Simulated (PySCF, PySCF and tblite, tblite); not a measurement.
# C₇H₆O₃: telling isomers apart by computed NMR, part 2 of 4

PySCF and tblite. Atoms count from 0.

## 6. GFN2-xTB relaxation, isomer B, conformer 1

Job settings and geometry (Å):

```
{"job": {"xc": "GFN2-xTB", "basis": "xTB", "kind": "relax"}, "charge": 0, "multiplicity": 1}
C      2.501500     0.189600     0.373000
C      1.416300    -0.711100    -0.185500
O      1.724900    -1.814100    -0.653800
C     -0.016900    -0.268600    -0.141900
C     -1.038500    -1.152100    -0.653900
C     -2.316900    -0.761400    -0.626400
O     -2.723900     0.470300    -0.097100
C     -1.785100     1.331200     0.421900
O     -2.085300     2.412200     0.896800
C     -0.380400     0.906400     0.386700
H      3.465400    -0.292100     0.256700
H      2.323100     0.368000     1.441100
H      2.507100     1.135000    -0.171500
H     -0.750500    -2.112500    -1.083900
H     -3.159100    -1.321700    -0.986200
H      0.310700     1.629800     0.812600
```

Standard output:

```text
step      E/eV     max force
  0    -822.02701    2.190
  1    -822.10515    2.451
  2    -822.16380    0.657
  3    -822.18026    0.519
  4    -822.19999    0.312
  5    -822.20454    0.241
  6    -822.20870    0.233
  7    -822.21134    0.160
  8    -822.21293    0.095
  9    -822.21385    0.086
 10    -822.21494    0.106
 11    -822.21603    0.100
 12    -822.21676    0.070
 13    -822.21722    0.056
 14    -822.21757    0.069
 15    -822.21786    0.052
 16    -822.21802    0.021
 17    -822.21802    0.021
 18    -822.21806    0.017
 19    -822.21810    0.018
 20    -822.21811    0.017
 21    -822.21813    0.012
 22    -822.21814    0.009
 23    -822.21815    0.008
 24    -822.21815    0.007
 25    -822.21816    0.006
 26    -822.21816    0.008
 27    -822.21817    0.007
 28    -822.21817    0.008
 29    -822.21818    0.005
 30    -822.21818    0.005
 31    -822.21818    0.005
 32    -822.21819    0.005
 33    -822.21819    0.005
 34    -822.21819    0.003
```

The energy fell by 0.191 eV, and the atoms moved 0.05 Å (root mean square).

GFN2-xTB relaxation, isomer B, conformer 2:

Job settings and geometry (Å):

```
{"job": {"xc": "GFN2-xTB", "basis": "xTB", "kind": "relax"}, "charge": 0, "multiplicity": 1}
C      2.415300    -0.158400     0.734800
C      1.213900    -0.978200     0.304700
O      1.308400    -2.213800     0.265000
C     -0.060800    -0.271500    -0.046500
C     -0.212800     1.151800     0.013200
C     -1.395200     1.683000    -0.329100
O     -2.495900     0.922500    -0.722100
C     -2.388700    -0.440600    -0.769000
O     -3.328300    -1.161400    -1.108600
C     -1.102700    -1.044100    -0.404300
H      2.168600     0.405600     1.640900
H      2.700600     0.513000    -0.071900
H      3.244100    -0.817400     0.965200
H      0.613600     1.795400     0.298700
H     -1.633500     2.747000    -0.332100
H     -1.054300    -2.123800    -0.450500
```

Standard output:

```text
step      E/eV     max force
  0    -821.95800    2.343
  1    -822.04342    2.575
  2    -822.12440    0.698
  3    -822.14057    0.560
  4    -822.16213    0.248
  5    -822.16547    0.199
  6    -822.16877    0.134
  7    -822.17077    0.162
  8    -822.17164    0.128
  9    -822.17219    0.064
 10    -822.17267    0.056
 11    -822.17314    0.048
 12    -822.17346    0.049
 13    -822.17386    0.054
 14    -822.17441    0.079
 15    -822.17518    0.090
 16    -822.17591    0.068
 17    -822.17641    0.064
 18    -822.17673    0.056
 19    -822.17701    0.049
 20    -822.17727    0.043
 21    -822.17744    0.026
 22    -822.17744    0.026
 23    -822.17750    0.022
 24    -822.17756    0.021
 25    -822.17758    0.019
 26    -822.17759    0.014
 27    -822.17764    0.013
 28    -822.17765    0.010
 29    -822.17766    0.007
 30    -822.17766    0.007
 31    -822.17766    0.007
 32    -822.17767    0.005
 33    -822.17767    0.004
```

Gain 0.220 eV; displacement 0.05 Å root mean square.

## 7. Shieldings, isomer B, conformer 1: PBE0/pcSseg-1 in tetrahydrofuran

Job settings and geometry (Å):

```
{"job": {"xc": "PBE0", "basis": "pcSseg-1", "solvent": "tetrahydrofuran", "kind": "nmr", "pop": false}, "charge": 0, "multiplicity": 1}
C      2.476700     0.168022     0.362557
C      1.423762    -0.749308    -0.191105
O      1.679578    -1.827022    -0.670310
C      0.004446    -0.265991    -0.125595
C     -1.006464    -1.132412    -0.650984
C     -2.288190    -0.722736    -0.605340
O     -2.672571     0.446829    -0.097030
C     -1.762968     1.341116     0.429828
O     -2.174585     2.381674     0.873216
C     -0.370786     0.930240     0.396288
H      3.453248    -0.296230     0.252728
H      2.285245     0.362564     1.415565
H      2.464547     1.115601    -0.171467
H     -0.720356    -2.082590    -1.066995
H     -3.122510    -1.302474    -0.975092
H      0.323307     1.641659     0.812325
```

Standard output:

```text
coarse grid: 14584 points
cycle   1  E = -495.0874212017  dE =  2.067e+00  |g| = 1.125e+00  |ddm| = 3.964e+00
cycle   2  E = -494.4301928107  dE =  6.572e-01  |g| = 2.167e+00  |ddm| = 3.547e+00
cycle   3  E = -495.3142844476  dE = -8.841e-01  |g| = 2.558e-01  |ddm| = 2.726e+00
cycle   4  E = -495.3259073372  dE = -1.162e-02  |g| = 1.055e-01  |ddm| = 2.725e-01
cycle   5  E = -495.3276129110  dE = -1.706e-03  |g| = 3.319e-02  |ddm| = 7.904e-02
cycle   6  E = -495.3278253117  dE = -2.124e-04  |g| = 1.090e-02  |ddm| = 3.487e-02
cycle   7  E = -495.3278478811  dE = -2.257e-05  |g| = 3.518e-03  |ddm| = 1.054e-02
cycle   8  E = -495.3278501046  dE = -2.224e-06  |g| = 9.873e-04  |ddm| = 3.499e-03
final grid: 144312 points
cycle   9  E = -495.4193358421  dE = -2.059e-05  |g| = 1.657e-02  |ddm| = 4.891e-02
cycle  10  E = -495.4192254552  dE =  1.104e-04  |g| = 2.946e-02  |ddm| = 3.938e-02
cycle  11  E = -495.4193860978  dE = -1.606e-04  |g| = 2.704e-03  |ddm| = 2.770e-02
cycle  12  E = -495.4193874319  dE = -1.334e-06  |g| = 4.595e-04  |ddm| = 2.432e-03
cycle  13  E = -495.4193874642  dE = -3.233e-08  |g| = 1.740e-04  |ddm| = 4.781e-04
cycle  14  E = -495.4193874700  dE = -5.823e-09  |g| = 5.553e-05  |ddm| = 1.796e-04
cycle  15  E = -495.4193874707  dE = -7.188e-10  |g| = 1.708e-05  |ddm| = 5.952e-05
converged SCF energy = -495.4193874707

GIAO shielding tensors (ppm)
atom      isotropic    diamagn.    paramagn.     s11        s22        s33       span
  0 C      157.823     253.369     -95.546    134.598    148.891    189.980     55.383
  1 C      -18.627     245.555    -264.182   -112.341    -44.561    101.023    213.364
  2 O     -324.558     401.651    -726.209   -937.734   -390.596    354.657   1292.391
  3 C       34.125     265.002    -230.877    -79.639     32.521    149.492    229.131
  4 C       78.967     253.012    -174.045    -26.017     78.312    184.606    210.623
  5 C       24.304     248.971    -224.666    -75.064     38.225    109.751    184.815
  6 O       26.024     397.665    -371.641   -197.377      3.897    271.551    468.929
  7 C       18.532     247.557    -229.025    -79.014     61.187     73.422    152.436
  8 O      -72.075     399.199    -471.274   -330.246   -169.207    283.227    613.473
  9 C       61.875     255.090    -193.214    -30.799     69.159    147.265    178.064
 10 H       29.252      27.368       1.884     25.548     27.782     34.427      8.879
 11 H       28.714      30.126      -1.411     24.862     29.023     32.258      7.396
 12 H       28.712      30.139      -1.427     24.850     29.042     32.243      7.392
 13 H       24.619      32.920      -8.300     21.864     24.742     27.252      5.388
 14 H       23.609      27.572      -3.963     19.664     25.056     26.107      6.443
 15 H       24.639      34.273      -9.634     21.067     23.604     29.247      8.180
```

It took 42 s on 1 thread of Intel Xeon Platinum 8259CL at 2.50GHz, shared host; peak memory 1.1 GiB.

This run: HOMO -7.23 eV, LUMO -2.69 eV; dipole 2.56 D.

## 8. Shieldings, isomer B, conformer 2: PBE0/pcSseg-1 in tetrahydrofuran

Job settings and geometry (Å):

```
{"job": {"xc": "PBE0", "basis": "pcSseg-1", "solvent": "tetrahydrofuran", "kind": "nmr", "pop": false}, "charge": 0, "multiplicity": 1}
C      2.388852    -0.138825     0.733446
C      1.233934    -1.008040     0.318015
O      1.310612    -2.210273     0.263660
C     -0.044426    -0.304781    -0.033867
C     -0.189478     1.118401     0.009596
C     -1.385532     1.641082    -0.328542
O     -2.439309     0.921171    -0.699104
C     -2.386422    -0.462125    -0.769160
O     -3.376678    -1.049792    -1.112927
C     -1.113697    -1.054912    -0.411792
H      2.121757     0.442419     1.613608
H      2.648823     0.546100    -0.071066
H      3.245968    -0.766637     0.962607
H      0.618724     1.764198     0.299611
H     -1.596514     2.701968    -0.328094
H     -1.044214    -2.131009    -0.457403
```

Standard output:

```text
coarse grid: 14584 points
cycle   1  E = -495.0845031330  dE =  2.069e+00  |g| = 1.128e+00  |ddm| = 3.952e+00
cycle   2  E = -494.4233187472  dE =  6.612e-01  |g| = 2.173e+00  |ddm| = 3.718e+00
cycle   3  E = -495.3128968274  dE = -8.896e-01  |g| = 2.535e-01  |ddm| = 2.863e+00
cycle   4  E = -495.3243384876  dE = -1.144e-02  |g| = 1.065e-01  |ddm| = 2.726e-01
cycle   5  E = -495.3261244285  dE = -1.786e-03  |g| = 3.256e-02  |ddm| = 8.157e-02
cycle   6  E = -495.3263289461  dE = -2.045e-04  |g| = 1.079e-02  |ddm| = 3.362e-02
cycle   7  E = -495.3263509437  dE = -2.200e-05  |g| = 3.592e-03  |ddm| = 1.065e-02
cycle   8  E = -495.3263533182  dE = -2.374e-06  |g| = 1.007e-03  |ddm| = 3.663e-03
final grid: 144312 points
cycle   9  E = -495.4176963463  dE = -2.811e-05  |g| = 1.643e-02  |ddm| = 5.255e-02
cycle  10  E = -495.4175892196  dE =  1.071e-04  |g| = 2.910e-02  |ddm| = 3.914e-02
cycle  11  E = -495.4177457402  dE = -1.565e-04  |g| = 2.695e-03  |ddm| = 2.784e-02
cycle  12  E = -495.4177470885  dE = -1.348e-06  |g| = 4.564e-04  |ddm| = 2.524e-03
cycle  13  E = -495.4177471198  dE = -3.133e-08  |g| = 1.870e-04  |ddm| = 4.816e-04
cycle  14  E = -495.4177471267  dE = -6.865e-09  |g| = 5.343e-05  |ddm| = 1.917e-04
cycle  15  E = -495.4177471274  dE = -6.835e-10  |g| = 1.549e-05  |ddm| = 5.862e-05
converged SCF energy = -495.4177471274

GIAO shielding tensors (ppm)
atom      isotropic    diamagn.    paramagn.     s11        s22        s33       span
  0 C      155.570     253.235     -97.665    132.806    146.421    187.483     54.677
  1 C      -17.671     245.093    -262.764   -111.749    -41.458    100.194    211.943
  2 O     -304.118     401.639    -705.757   -887.542   -387.976    363.165   1250.708
  3 C       34.766     264.988    -230.222    -81.013     34.164    151.145    232.158
  4 C       76.656     254.621    -177.965    -22.281     78.312    173.938    196.220
  5 C       23.190     249.879    -226.689    -78.398     36.067    111.901    190.300
  6 O       20.935     397.849    -376.914   -200.272     -2.222    265.299    465.571
  7 C       19.474     246.963    -227.489    -79.241     67.126     70.536    149.777
  8 O      -67.479     397.792    -465.271   -317.732   -167.421    282.716    600.448
  9 C       65.204     253.417    -188.213    -24.303     62.818    157.098    181.402
 10 H       28.807      29.986      -1.179     25.150     28.996     32.276      7.126
 11 H       28.809      29.968      -1.159     25.155     28.975     32.295      7.141
 12 H       29.215      27.354       1.861     25.573     27.762     34.309      8.735
 13 H       24.781      33.597      -8.816     22.461     23.756     28.125      5.665
 14 H       23.556      28.237      -4.681     19.784     24.693     26.191      6.407
 15 H       24.578      33.258      -8.680     20.675     24.316     28.741      8.066
```

Wall time 41 s (1 thread of Intel Xeon Platinum 8259CL at 2.50GHz, shared host); peak memory 1.1 GiB.

This run: HOMO -7.20 eV, LUMO -2.71 eV; dipole 7.71 D.

## 9. Averages, isomer B: properties at PBE0/pcSseg-1 in tetrahydrofuran

Job settings and geometry (Å):

```
{"job": {"study": "conf", "smiles": "CC(=O)c1ccoc(=O)c1", "search": {"seed": 312, "n_embed": 60, "ff_keep": 14, "window": 2.5, "nmax": 3, "temps": [250, 298.15, 350], "t_ref": 298.15, "order": 0.001}, "level": {"nmr": {"xc": "PBE0", "basis": "pcSseg-1", "solvent": "tetrahydrofuran"}}, "kind": "conf"}, "charge": 0, "multiplicity": 1}
C      2.476700     0.168022     0.362557
C      1.423762    -0.749308    -0.191105
O      1.679578    -1.827022    -0.670310
C      0.004446    -0.265991    -0.125595
C     -1.006464    -1.132412    -0.650984
C     -2.288190    -0.722736    -0.605340
O     -2.672571     0.446829    -0.097030
C     -1.762968     1.341116     0.429828
O     -2.174585     2.381674     0.873216
C     -0.370786     0.930240     0.396288
H      3.453248    -0.296230     0.252728
H      2.285245     0.362564     1.415565
H      2.464547     1.115601    -0.171467
H     -0.720356    -2.082590    -1.066995
H     -3.122510    -1.302474    -0.975092
H      0.323307     1.641659     0.812325
```

Standard output:

```text
conformer  sym    E(xTB)   E(DFT)   G(298.15 K)  weight  dipole/D
    1     Cs      0.000    0.000    0.000   0.8499    2.563
    2     Cs      0.935    1.028    1.027   0.1501    7.709

mean shielding (ppm) by class
class atoms           250 K   298.15 K      350 K
  0 C  0            157.571    157.485    157.403
  1 C  1             -18.52    -18.483    -18.448
  2 O  2           -322.273   -321.489   -320.745
  3 C  3             34.197     34.221     34.244
  4 C  4             78.709      78.62     78.536
  5 C  5              24.18     24.137     24.096
  6 O  6             25.455      25.26     25.074
  7 C  7             18.637     18.673     18.707
  8 O  8            -71.561    -71.385    -71.218
  9 C  9             62.247     62.375     62.496
 10 H  10,11,12      28.898       28.9     28.902
 11 H  13            24.637     24.644      24.65
 12 H  14            23.603     23.601     23.599
 13 H  15            24.632      24.63     24.628
```

The search (ETKDG, MMFF94s, GFN2-xTB) embedded 60 structures, kept 2 distinct ones after the force field and 2 after xTB; 2 were carried on (window 2.5 kcal/mol at the search's own energies). Energies: PBE0/pcSseg-1 in tetrahydrofuran with D3(BJ).

Conformer by conformer (298 K):

```csv
no.,group,mirror pair,ΔE xTB,ΔE DFT,ΔG,weight (%),μ (D),O2–C1–C3–C4 (°),"A, B, C (GHz)"
1,Cs,no,0.00,0.00,0.00,85.0,2.56,0,"2.75, 0.96, 0.71"
2,Cs,no,0.94,1.03,1.03,15.0,7.71,-180,"2.81, 0.95, 0.71"
```

Energies in kcal/mol. ΔG holds xTB vibrations and rotation, symmetry numbers and mirror pairs.

Weights (%) by temperature:

| no. | 250 K | 298 K | 350 K |
| --- | --- | --- | --- |
| 1 | 88.8 | 85.0 | 81.3 |
| 2 | 11.2 | 15.0 | 18.7 |

Other ways of weighting, at the same temperature:

```
                                  scheme    1   2  mean μ (D)
                         DFT free energy   85  15        3.34
            DFT energy, symmetry counted   85  15        3.33
                        DFT energy alone   85  15        3.33
            xTB energy, symmetry counted   83  17        3.44
                         xTB free energy   83  17        3.44
                   lowest conformer only  100   0        2.56
                           equal weights   50  50        5.14
conformers found from three starts alone  100   0        2.56
```

Shifts against references run at the same level ($^{1}$H TMS 31.70, $^{13}$C TMS 187.7, $^{17}$O H2O 343.0 ppm of shielding), by class of atoms, at 298 K:

```
        atoms                                         environment  no. 1  no. 2  average
           C1                              ketone carbonyl carbon  206.3  205.4    206.2
           C7                                ring carbonyl carbon  169.2  168.2    169.0
           C5                 aromatic CH next to the ring oxygen  163.4  164.5    163.6
           C3                         substituted aromatic carbon  153.6  152.9    153.5
           C9                                         aromatic CH  125.8  122.5    125.3
           C4                                         aromatic CH  108.7  111.0    109.1
           C0                       methyl carbon α to a carbonyl   29.9   32.1     30.2
          H14  hydrogen on an aromatic CH next to the ring oxygen   8.09   8.14     8.09
          H15                          hydrogen on an aromatic CH   7.06   7.12     7.07
          H13                          hydrogen on an aromatic CH   7.08   6.91     7.05
H10, H11, H12         hydrogen on a methyl carbon α to a carbonyl   2.80   2.75     2.80
           O2                                       ketone oxygen  667.6  647.1    664.5
           O8                                     carbonyl oxygen  415.1  410.5    414.4
           O6                                aromatic ring oxygen  317.0  322.1    317.8
```

Effective distances for nuclear Overhauser effects, ⟨r⁻⁶⟩^(−1/6) over all pairs of two classes (Å): H13···H14 2.52; H10···H15 2.64; H10···H13 3.41.

## 10. GFN2-xTB relaxation, isomer C, conformer 1

Job settings and geometry (Å):

```
{"job": {"xc": "GFN2-xTB", "basis": "xTB", "kind": "relax"}, "charge": 0, "multiplicity": 1}
C      2.644100     0.596400     0.134100
C      1.694800    -0.575500     0.092400
O      2.128600    -1.739400     0.147500
C      0.234300    -0.279100     0.007400
C     -0.647900    -1.296500    -0.009200
C     -2.053300    -0.999200    -0.102000
C     -2.464000     0.273800    -0.146800
C     -1.493100     1.389800    -0.103300
O     -1.887000     2.542100    -0.147000
O     -0.176500     1.065000    -0.024200
H      2.425700     1.214500     1.011600
H      2.524600     1.184000    -0.778700
H      3.662800     0.243900     0.208200
H     -0.329500    -2.335900     0.015000
H     -2.756600    -1.815000    -0.123100
H     -3.514400     0.540000    -0.193300
```

Standard output:

```text
step      E/eV     max force
  0    -822.06266    2.523
  1    -822.15164    2.613
  2    -822.21553    0.690
  3    -822.23563    0.557
  4    -822.25854    0.407
  5    -822.26634    0.318
  6    -822.27217    0.275
  7    -822.27549    0.220
  8    -822.27775    0.136
  9    -822.27924    0.098
 10    -822.28048    0.110
 11    -822.28199    0.107
 12    -822.28341    0.097
 13    -822.28496    0.107
 14    -822.28677    0.150
 15    -822.28905    0.186
 16    -822.29136    0.141
 17    -822.29311    0.136
 18    -822.29441    0.136
 19    -822.29568    0.123
 20    -822.29716    0.114
 21    -822.29857    0.091
 22    -822.29936    0.051
 23    -822.29962    0.031
 24    -822.29962    0.031
 25    -822.29967    0.026
 26    -822.29974    0.032
 27    -822.29976    0.017
 28    -822.29978    0.012
 29    -822.29981    0.013
 30    -822.29982    0.011
 31    -822.29983    0.011
 32    -822.29984    0.009
 33    -822.29984    0.007
 34    -822.29985    0.005
 35    -822.29985    0.003
```

Relaxing gained 0.237 eV and moved the atoms by 0.09 Å on average (rms).

## 11. Shieldings, isomer C, conformer 1: PBE0/pcSseg-1 in tetrahydrofuran

Job settings and geometry (Å):

```
{"job": {"xc": "PBE0", "basis": "pcSseg-1", "solvent": "tetrahydrofuran", "kind": "nmr", "pop": false}, "charge": 0, "multiplicity": 1}
C      2.568574     0.626926     0.131814
C      1.707460    -0.596492     0.101976
O      2.122925    -1.729576     0.141396
C      0.236157    -0.331236     0.016886
C     -0.672945    -1.340662    -0.017296
C     -2.051254    -1.010450    -0.097817
C     -2.422329     0.289361    -0.138108
C     -1.440521     1.357691    -0.101262
O     -1.670839     2.537592    -0.132876
O     -0.118812     0.960348    -0.022426
H      2.292130     1.246413     0.982770
H      2.394496     1.216202    -0.766422
H      3.615507     0.345495     0.197629
H     -0.330567    -2.360877     0.016800
H     -2.784938    -1.802212    -0.125240
H     -3.452642     0.600420    -0.199235
```

Standard output:

```text
coarse grid: 14584 points
cycle   1  E = -495.0851607226  dE =  2.067e+00  |g| = 1.137e+00  |ddm| = 3.897e+00
cycle   2  E = -494.3699017152  dE =  7.153e-01  |g| = 2.238e+00  |ddm| = 3.440e+00
cycle   3  E = -495.3164345914  dE = -9.465e-01  |g| = 2.674e-01  |ddm| = 2.648e+00
cycle   4  E = -495.3285056561  dE = -1.207e-02  |g| = 1.199e-01  |ddm| = 2.723e-01
cycle   5  E = -495.3307229270  dE = -2.217e-03  |g| = 3.628e-02  |ddm| = 8.644e-02
cycle   6  E = -495.3309926277  dE = -2.697e-04  |g| = 1.017e-02  |ddm| = 3.348e-02
cycle   7  E = -495.3310127502  dE = -2.012e-05  |g| = 3.696e-03  |ddm| = 1.079e-02
cycle   8  E = -495.3310151104  dE = -2.360e-06  |g| = 9.697e-04  |ddm| = 4.005e-03
final grid: 144312 points
cycle   9  E = -495.4217733274  dE = -1.357e-05  |g| = 1.651e-02  |ddm| = 4.299e-02
cycle  10  E = -495.4216650903  dE =  1.082e-04  |g| = 2.926e-02  |ddm| = 3.629e-02
cycle  11  E = -495.4218236979  dE = -1.586e-04  |g| = 2.296e-03  |ddm| = 2.508e-02
cycle  12  E = -495.4218246154  dE = -9.175e-07  |g| = 4.638e-04  |ddm| = 2.189e-03
cycle  13  E = -495.4218246506  dE = -3.522e-08  |g| = 1.872e-04  |ddm| = 4.845e-04
cycle  14  E = -495.4218246578  dE = -7.182e-09  |g| = 5.780e-05  |ddm| = 1.747e-04
cycle  15  E = -495.4218246585  dE = -7.308e-10  |g| = 1.753e-05  |ddm| = 5.843e-05
converged SCF energy = -495.4218246585

GIAO shielding tensors (ppm)
atom      isotropic    diamagn.    paramagn.     s11        s22        s33       span
  0 C      157.622     251.608     -93.987    134.065    150.784    188.015     53.950
  1 C      -13.843     247.345    -261.188   -109.244    -27.180     94.896    204.140
  2 O     -271.882     401.078    -672.960   -809.905   -363.459    357.719   1167.624
  3 C       23.934     258.125    -234.192    -66.279     37.213    100.867    167.146
  4 C       72.550     255.105    -182.556    -27.579     57.865    187.363    214.942
  5 C       34.245     252.770    -218.525    -87.823     18.344    172.215    260.038
  6 C       57.514     257.197    -199.683    -39.752     60.930    151.365    191.117
  7 C       22.125     243.494    -221.369    -77.756     70.936     73.196    150.952
  8 O      -52.127     399.737    -451.864   -274.962   -156.807    275.387    550.348
  9 O       39.532     408.147    -368.616   -147.324     18.666    247.254    394.578
 10 H       28.677      29.684      -1.007     24.747     29.110     32.174      7.427
 11 H       28.687      29.661      -0.974     24.771     29.081     32.208      7.437
 12 H       29.383      27.048       2.335     25.646     27.748     34.755      9.109
 13 H       24.252      33.001      -8.749     21.303     24.416     27.036      5.733
 14 H       23.608      29.070      -5.461     21.541     22.813     26.471      4.930
 15 H       24.751      28.881      -4.130     21.998     24.284     27.970      5.972
```

It took 40 s on 1 thread of Intel Xeon Platinum 8259CL at 2.50GHz, shared host; peak memory 1.1 GiB.

This run: HOMO -7.26 eV, LUMO -2.65 eV; dipole 2.90 D.

[end of part 2 of 4]
